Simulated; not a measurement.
# Cs3Mn: one candidate structure, part 3 of 4

Where does Cs3Mn go from the start given, A15 type (Pm-3n, No. 223)?

DFT PBE, scalar-relativistic, plane waves, PAW. The steps go on from the part before.

**4. Relaxing cell and atoms**

Contents of input.yaml:

```yaml
crystal:
  lattice:
    - [8.283558733, 0.0, 0.0]
    - [0.0, 8.283558733, 0.0]
    - [0.0, 0.0, 8.283558733]
  atoms:
    - { symbol: Cs, position: [0.0, 0.5, 0.25] }
    - { symbol: Cs, position: [0.0, 0.5, 0.75] }
    - { symbol: Cs, position: [0.25, 0.0, 0.5] }
    - { symbol: Cs, position: [0.75, 0.0, 0.5] }
    - { symbol: Cs, position: [0.5, 0.75, 0.0] }
    - { symbol: Cs, position: [0.5, 0.25, 0.0] }
    - { symbol: Mn, position: [0.0, 0.0, 0.0], spin: 5.19 }
    - { symbol: Mn, position: [0.5, 0.5, 0.5], spin: 5.19 }
basis:
  ecutwfc: 420
kpoints:
  mp_grid: { grid: [6, 6, 6] }
hamiltonian:
  xc: pbe
scf:
  occupations: { method: gaussian, width: 0.1 }
output:
  forces: true
  stress: true
  eigenvalues: true
  populations: true
magnetization:
  spin_polarized: true
relax:
  adjacent_minimum: "off"
  f_tol: 0.01
  max_steps: 80
  cell: { stress_tol: 0.05 }
```

On the command line:

```console
$ dft run input.yaml --threads 1 --pin off --max-ram 2560MiB --backend cpu --events-out ev --progress --plain --runs-dir out
```

The log of the run:

```text
Warning: where an SCF of this run starts from atoms to list the orders of its open shells, Mn (sites 6, 7, from 0) starts with 5.00 μB on its 3d shell, in the place of the 5.19 μB that the deck gives it: its open shells can hold no more by Hund's first rule. To start from spheres of the given moment, type scf.initial_density.shell_occupations: []
Warning: RAYON_NUM_THREADS=1 ignored (pool sized by the plan → 1); use --threads N
Engine: dft, x86_64-unknown-linux-gnu
Pseudopotentials: kind: paw
Pseudopotential: Cs, paw, valence charge 9, recommended cutoff 420 eV (normal), Cs.paw
Pseudopotential: Mn, paw, valence charge 15, recommended cutoff 420 eV (normal), Mn.paw
Functional definition: PBE
  parameter kappa = 0.804
  parameter beta = 0.06672455060314922
  exchange = pbe_x(kappa = kappa, mu = beta*pi^2/3)
  correlation = pbe_c(beta = beta)
Crystal: 8 atoms, lattice volume = 568.396 Å³
Basis set: ecut = 420 eV, 11067 PW (Γ), exchange–correlation on 120×120×120 points (8 copies of the dense FFT grid, shifted against one another)
Bands: 57, of which v1, the nominal top of the filled ones, is band 42 counted from 1 (41 counted from 0)
Symmetry: 48 space group operations
Space group: Pm-3n (ITA 223), of the structure as read, at distance tolerance 8.3e-5 Å
Magnetic group: BNS 223.104 (UNI 1606), of the structure as read, at distance tolerance 8.3e-5 Å
k-points: 20 of 216
Non-local potential: Cs, projectors of the file, l = 0: 3, l = 1: 2, l = 2: 2, l = 3: 2
Non-local potential: Mn, projectors of the file, l = 0: 3, l = 1: 2, l = 2: 3, l = 3: 1
PAW form: soft (Blöchl's): semilocal exchange-correlation on the pseudo side does not see the compensation charge
PAW one-centre angular grid: Cs, 194 points (default); XC on 64 Gauss nodes
PAW one-centre angular grid: Mn, 590 points (default); XC on 64 Gauss nodes
Initial density: superposition of atomic densities (chi_scale 0.1, normalization cell, long waves kept (reshape's long-wave potential 0.00 eV rms))
Starting moments: Σ|m| = 10.38 μB on 2 of 8 sites
Initial wavefunctions: pseudopotential atomic-orbital guess
Functional: x = pbe(κ = 0.804, μ = 0.2195149727645171), c = pbe(β = 0.06672455060314922)
SCF iter   1: F=—  HF=-41817.061579 eV  |F-HF|=—  |Δ(HF+E_count)|=         —  Δρ=1.05e-2 (↑1.05e-2 ↓5.31e-3)  dr2=2.98e0  dr2_m=5.92e-2  M=9.989 μB ∫|m|=10.372 μB  β_m=0.30  ethr=3.10e-3  ⟨swp⟩=12.4  Hψ=11520  notcnv=0
Mixer restart at iter 1: flushing history
preconditioner: auto → Kerker (q_TF=auto, 1.984 Å⁻¹)  [metal: Δε(μ)=0.019 eV  Ē_g=8.580 eV  σ=0.100 eV  W_gap=0.11  n_scr=80 (ndim 8)  ℏωp=11.7 eV  f_vac=0.000  D(μ)=10.89/eV (n_scr^D=80)]
spin=Collinear: Kerker preconditioning applied to the charge; magnetization (m = ρ↑ − ρ↓) channel mixes plain (no charge-response kernel on spin).
SCF iter   2: F=—  HF=-41816.577070 eV  |F-HF|=—  |Δ(HF+E_count)|=   4.85e-1  Δρ=3.93e-3 (↑3.77e-3 ↓3.93e-3)  dr2=1.17e0  dr2_m=2.35e-3  M=10.006 μB ∫|m|=10.449 μB  β_m=0.43  ethr=3.10e-3  ⟨swp⟩=3.4  Hψ=3794  notcnv=0  defer=122
SCF iter   3: F=—  HF=-41816.321259 eV  |F-HF|=—  |Δ(HF+E_count)|=   2.56e-1  Δρ=2.30e-3 (↑2.30e-3 ↓1.83e-3)  dr2=1.98e-1  dr2_m=1.01e-3  M=9.908 μB ∫|m|=10.466 μB  β_m=0.60  ethr=1.40e-3  ⟨swp⟩=3.3  Hψ=3649  notcnv=0  defer=141
SCF iter   4: F=—  HF=-41816.391761 eV  |F-HF|=—  |Δ(HF+E_count)|=         —  Δρ=2.47e-3 (↑5.89e-4 ↓2.47e-3)  dr2=2.51e-2  dr2_m=1.00e-2  M=9.645 μB ∫|m|=10.374 μB  β_m=0.60  ethr=2.35e-4  ⟨swp⟩=2.6  Hψ=3406  notcnv=0  defer=148
Mixer restart at iter 4: flushing history
SCF iter   5: F=—  HF=-41816.476882 eV  |F-HF|=—  |Δ(HF+E_count)|=   8.51e-2  Δρ=2.34e-3 (↑1.10e-3 ↓2.34e-3)  dr2=1.83e-2  dr2_m=1.47e-2  M=9.457 μB ∫|m|=10.327 μB  β_m=0.80  ethr=2.99e-5  ⟨swp⟩=2.3  Hψ=3669  notcnv=0  defer=131
SCF iter   6: F=—  HF=-41816.543237 eV  |F-HF|=—  |Δ(HF+E_count)|=   6.64e-2  Δρ=2.04e-3 (↑1.09e-3 ↓2.04e-3)  dr2=1.96e-2  dr2_m=1.20e-2  M=9.236 μB ∫|m|=10.289 μB  β_m=0.14  ethr=2.18e-5  ⟨swp⟩=2.1  Hψ=3598  notcnv=0  defer=119
SCF iter   7: F=—  HF=-41816.554682 eV  |F-HF|=—  |Δ(HF+E_count)|=   1.14e-2  Δρ=1.54e-3 (↑5.21e-4 ↓1.54e-3)  dr2=1.14e-2  dr2_m=5.25e-3  M=9.145 μB ∫|m|=10.305 μB  β_m=0.63  ethr=2.18e-5  ⟨swp⟩=2.0  Hψ=2787  notcnv=0  defer=119
SCF iter   8: F=—  HF=-41816.608224 eV  |F-HF|=—  |Δ(HF+E_count)|=   5.35e-2  Δρ=1.87e-4 (↑6.50e-5 ↓1.87e-4)  dr2=4.01e-4  dr2_m=5.83e-5  M=8.686 μB ∫|m|=10.319 μB  β_m=0.81  ethr=1.36e-5  ⟨swp⟩=3.0  Hψ=5106  notcnv=0  defer=128
SCF iter   9: F=—  HF=-41816.608759 eV  |F-HF|=—  |Δ(HF+E_count)|=   5.36e-4  Δρ=1.22e-4 (↑5.16e-5 ↓1.22e-4)  dr2=1.87e-4  dr2_m=1.41e-5  M=8.654 μB ∫|m|=10.328 μB  β_m=0.91  ethr=4.78e-7  ⟨swp⟩=2.7  Hψ=3232  notcnv=0  defer=101
SCF iter  10: F=—  HF=-41816.608904 eV  |F-HF|=—  |Δ(HF+E_count)|=   1.44e-4  Δρ=6.92e-5 (↑1.94e-5 ↓6.92e-5)  dr2=6.00e-5  dr2_m=4.77e-6  M=8.596 μB ∫|m|=10.341 μB  β_m=0.95  ethr=2.23e-7  ⟨swp⟩=3.1  Hψ=4510  notcnv=0  defer=101
SCF iter  11: F=—  HF=-41816.609039 eV  |F-HF|=—  |Δ(HF+E_count)|=   1.35e-4  Δρ=3.35e-5 (↑7.79e-6 ↓3.35e-5)  dr2=1.49e-5  dr2_m=1.21e-6  M=8.611 μB ∫|m|=10.339 μB  β_m=0.98  ethr=7.14e-8  ⟨swp⟩=2.5  Hψ=3439  notcnv=0  defer=101
SCF iter  12: F=—  HF=-41816.609054 eV  |F-HF|=—  |Δ(HF+E_count)|=   1.53e-5  Δρ=7.76e-6 (↑3.61e-6 ↓7.76e-6)  dr2=1.14e-6  dr2_m=2.93e-8  M=8.618 μB ∫|m|=10.338 μB  β_m=0.99  ethr=1.78e-8  ⟨swp⟩=3.0  Hψ=4266  notcnv=0  defer=101
SCF iter  13: F=—  HF=-41816.609055 eV  |F-HF|=—  |Δ(HF+E_count)|=   4.04e-7  Δρ=1.58e-6 (↑9.63e-7 ↓1.58e-6)  dr2=8.15e-8  dr2_m=2.51e-9  M=8.617 μB ∫|m|=10.338 μB  β_m=0.99  ethr=1.36e-9  ⟨swp⟩=2.0  Hψ=3365  notcnv=0  defer=101
SCF iter  14: F=-41816.609055 eV  HF=-41816.609055 eV  |F-HF|=7.01e-9  |Δ(HF+E_count)|=   3.34e-8  Δρ=1.05e-6 (↑3.32e-7 ↓1.05e-6)  dr2=1.11e-8  dr2_m=9.75e-10  M=8.617 μB ∫|m|=10.338 μB  ethr=9.70e-11  ⟨swp⟩=12.4  Hψ=10288  notcnv=0
SCF 1 converged in 14 iterations: F = -41816.609055 eV  dr2 = 1.11e-8
relax step   1: F+E_penalty+E_count = -41816.60905480 eV  Δ(F+E_penalty+E_count) = +0.000e0 eV  max|allowed force component| = 6.361e-18 eV/Å  Δτ_max = 0.0000 Å  P = +0.058 GPa  Ω = 568.396 Å³  (14 SCF iters, dr2 threshold 1.00e-7 eV, accepted)
[... 16 lines left out ...]
relax step   2: F+E_penalty+E_count = -41816.60943626 eV  Δ(F+E_penalty+E_count) = -3.815e-4 eV  max|allowed force component| = 2.843e-17 eV/Å  Δτ_max = 0.0000 Å  P = +0.051 GPa  Ω = 569.612 Å³  energy of the carried Pulay correction = -3.301e-5 eV  (8 SCF iters, dr2 threshold 8.38e-9 eV, accepted)
[... 16 lines left out ...]
relax step   3: F+E_penalty+E_count = -41816.61073787 eV  Δ(F+E_penalty+E_count) = -1.302e-3 eV  max|allowed force component| = 2.467e-17 eV/Å  Δτ_max = 0.0000 Å  P = +0.001 GPa  Ω = 579.261 Å³  energy of the carried Pulay correction = -2.924e-4 eV  (10 SCF iters, dr2 threshold 6.58e-9 eV, accepted)
[... 13 lines left out ...]
relax step   4: F+E_penalty+E_count = -41816.61101804 eV  Δ(F+E_penalty+E_count) = -2.802e-4 eV  max|allowed force component| = 1.908e-17 eV/Å  Δτ_max = 0.0000 Å  P = +0.001 GPa  Ω = 579.261 Å³  stress off target by 9.09e-4 GPa  SCF on the basis re-selected at this cell (its energy is not comparable with the rows above)  (8 SCF iters)
basis re-selected at this cell: Δ(F+E_penalty+E_count) = -2.802e-4 eV, ΔP = -0.000 GPa vs the last step (what re-selecting the basis moved, of the pressure what is left beyond the Pulay correction that the steps carried, after the strain that the cell walked since its last selection, with what the two solves' SCF thresholds leave and, on support functions, any second-order correction that the steps lacked; it is no measure of the basis error at this ecutwfc). This SCF's stress stands 9.09e-4 GPa from its target on what of the cell is left free (relax.cell.stress_tol is 5.00e-2 GPa) and its largest allowed force component is 1.91e-17 eV/Å (relax.f_tol is 1.00e-2 eV/Å): within both
an SCF from antiferromagnetic starting moments (0.00, 0.00, 0.00, 0.00, 0.00, 0.00, -5.19, 5.19 Bohr magnetons, atom by atom) was not made, so that it is not known whether that order lies lower: the deck asks for what bars it, or types moments that do (magnetization.spin_polarized, in the input reference, names some of the keys), or the run goes by scf.lower_state_search: light, the default, which as a rule tries one only behind a close that has lost an order of both signs, or on which an open d or half-filled 4f shell of a PAW file has lost a moment that was set nearer to Hund's than to what is left; or, under a Hubbard U, one that names an f shell that the input leaves bare beside given moments, or a larger moment for a shell of low spin that is given one. standard, with a start from the atoms, tries one behind each close (in a relaxation, ahead of its steps or at their end). To set out from that order, type those moments (crystal.atoms[].spin; where shells were raised to Hund's moment, beside crystal.symmetry.detect: false) under scf.lower_state_search: light. The bands of the close that named these starting moments, or of the one ahead of a search that led to it (under cold or Methfessel-Paxton smearing those of the Gaussian ahead of it) read a cost of +14.17 meV for the turn to them, carried on from a small turn (+14.17 by the pairs of d shells alone)
SCF converged after 8 iterations
Magnetization: 8.6608 μB (46.3304 up, 37.6696 down)
Absolute magnetization: 10.3323 μB (∫|ρ↑−ρ↓|, with the PAW one-centre terms)
Spin contamination: 0.7961 ħ² per cell (⟨S²⟩ above its minimum at these occupations)
Per-site moments (μB) at R_I (Å): [(-0.03779147577631308, 1.7193016069984388), (-0.037791475776313206, 1.7193016069984388), (-0.03779147577631172, 1.7193016069984388), (-0.03779147577631288, 1.7193016069984388), (-0.03779147577631222, 1.7193016069984388), (-0.03779147577631209, 1.7193016069984388), (4.7443248055315514, 1.9222376335365687), (4.74432480553156, 1.9222376335365692)]
Free energy (F): -41816.611018 eV
Harris-Foulkes:  -41816.611018 eV  (|F-HF|=7.28e-12)
Internal energy: -41816.544836 eV  (E = F + TS)
E sigma→0 (E₀):  -41816.577927 eV
Entropy (-TS):   -0.066182 eV (-8.273 meV/atom)
Fermi energy:    3.784251 eV
--- Per-component energies (eV) ---
  E_band       = -1298.229553
  E_kinetic    = 1436.374275
  E_local      = -8637.017835  (includes V_loc(G=0)·N_el)
  E_nonlocal   = 690.492250
  E_hartree    = 3491.308077
  E_xc         = -1255.316099
  E_vxc        = -1025.698257  (∫ρ·V_xc dr)
  E_paw        = -33015.318408  (= ΣΔE_a)
  E_vpaw       = -744.996197  (= ΣTr[D̂ρ^β])
  E_aug_tail   = -0.000027  (compensation charges beyond the density's cutoff)
  E_ewald      = -4527.067069
  E_smearing   = -0.066182  (= −TS)
  E_closure    = 0.000000  (closes the sum)
  Σ components = -41816.611018   (vs F -41816.611018, Δ=0.00e0)
--- Forces (eV/Å), atoms counted from 1 ---
  atom   1  Cs     0.00000000     0.00000000    -0.00000000
  atom   2  Cs    -0.00000000    -0.00000000    -0.00000000
  atom   3  Cs     0.00000000    -0.00000000     0.00000000
  atom   4  Cs    -0.00000000     0.00000000    -0.00000000
  atom   5  Cs     0.00000000     0.00000000     0.00000000
  atom   6  Cs    -0.00000000    -0.00000000    -0.00000000
  atom   7  Mn    -0.00000000     0.00000000     0.00000000
  atom   8  Mn     0.00000000     0.00000000     0.00000000
  max |Σ_I F_I| component: 9.25e-18 eV/Å
--- Stress (GPa, compression-positive) ---
        0.000909       0.000000       0.000000
        0.000000       0.000909       0.000000
        0.000000       0.000000       0.000909
  P = ⅓ Tr σ = 0.0009 GPa (0.009 kbar)
--- Band table (eV; the first three rows and the last of 40) ---
  k-point 0 ↑: bands = ["-78.6903", "-78.6903", "-47.4376", "-47.4376", "-47.4376", "-47.4376", "-47.4376", "-47.4376", "-19.9073", "-19.8918", "-19.8918", "-19.8355", "-19.8355", "-19.8355", "-7.1732", "-7.1732", "-7.1043", "-6.7919", "-6.7919", "-6.7919", "-6.6280", "-6.6280", "-6.6280", "-6.6185", "-6.6185", "-6.6185", "-6.5778", "-6.5778", "-6.5778", "-6.4012", "-6.4012", "-6.4012", "0.2184", "0.2184", "0.2266", "0.2266", "0.2636", "0.2636", "0.2636", "0.2679", "0.2679", "0.2679", "0.7734", "1.3120", "3.9083", "3.9083", "3.9083", "4.1843", "4.2335", "4.2335", "4.2335", "4.2984", "4.2984", "4.8441", "4.8441", "4.8441", "5.5894"]
[... 3 lines left out ...]
--- Relaxed structure (3 steps of the walk, 3 accepted, 1 SCFs on fresh bases) ---
  F+E_penalty+E_count = -41816.61101804 eV   max|allowed force component| = 1.908e-17 eV/Å   (the final SCF, on the basis selected at the relaxed cell)
  cell:  # Å, volume = 579.2611 Å³
    - [8.336007791507583, -8.087401133657338e-35, 4.012354050806742e-34]
    - [4.752131828924234e-35, 8.336007791507583, 6.419766481290786e-35]
    - [4.012354050806742e-34, 6.419766481290786e-35, 8.336007791507583]
  atoms:
    - { symbol: Cs, position: [4.014263104526583e-35, 0.5, 0.25] }
    - { symbol: Cs, position: [-2.96074609066893e-35, 0.5, 0.7500000000000001] }
    - { symbol: Cs, position: [0.25, 3.4433053205795898e-34, 0.5] }
    - { symbol: Cs, position: [0.7500000000000001, 5.971746153837963e-34, 0.5] }
    - { symbol: Cs, position: [0.5, 0.7500000000000001, 2.1539579177003492e-35] }
    - { symbol: Cs, position: [0.5, 0.25, 3.6797411791493673e-35] }
    - { symbol: Mn, position: [-5.382624283445148e-35, 4.062700668382109e-35, 2.15395791770035e-35] }
    - { symbol: Mn, position: [0.5, 0.5, 0.5] }
--- Löwdin populations: 8 sites ---
  site symbol       q [e]    m [muB]
     0     Cs      8.8637    -0.1134
     1     Cs      8.8637    -0.1134
     2     Cs      8.8637    -0.1134
     3     Cs      8.8637    -0.1134
     4     Cs      8.8637    -0.1134
     5     Cs      8.8637    -0.1134
     6     Mn     15.0058     4.7388
     7     Mn     15.0058     4.7388
  spilling = 0.009601 (of n_electrons = 84.000000)
```

Wall time 2.8 min (1 thread of AMD EPYC 9R45 (Zen 5), shared host); peak memory 1.5 GiB.

Relaxation path:

| step | energy from step 1 (eV/cell) | largest force component (eV/Å) | pressure (GPa) | volume (Å³) |
| --- | --- | --- | --- | --- |
| 1 | 0.0000 | 0.0000 | 0.06 | 568.40 |
| 2 | -0.0004 | 0.0000 | 0.05 | 569.61 |
| 3 | -0.0017 | 0.0000 | 0.00 | 579.26 |
| 4 | -0.0020 | 0.0000 | 0.00 | 579.26 |

Step 1 is the start. Step 4 repeats the geometry before it on a plane-wave basis chosen anew for that cell, so its energy need not be comparable with the rows above.

|  | before | after | change |
| --- | --- | --- | --- |
| a (Å) | 8.284 | 8.336 | +0.6 % |
| b (Å) | 8.284 | 8.336 | +0.6 % |
| c (Å) | 8.284 | 8.336 | +0.6 % |
| volume (Å³/atom) | 71.05 | 72.41 | +1.9 % |
| shortest distance (Å) | 4.142 | 4.168 | +0.6 % |
| space group (0.01 Å) | Pm-3n | Pm-3n | same |

Forces and stress were held to the start's 48 operations: a distortion of lower symmetry was not tested.

Site by site:

```
atom  moment in the atom's sphere (μB)  Löwdin electrons
 Cs1                             -0.04              8.86
 Cs2                             -0.04              8.86
 Cs3                             -0.04              8.86
 Cs4                             -0.04              8.86
 Cs5                             -0.04              8.86
 Cs6                             -0.04              8.86
 Mn7                              4.74             15.01
 Mn8                              4.74             15.01
```

The Löwdin counts miss 0.81 of the 84 electrons, which the atomic orbitals do not span, so they are no charges.

[end of part 3 of 4]
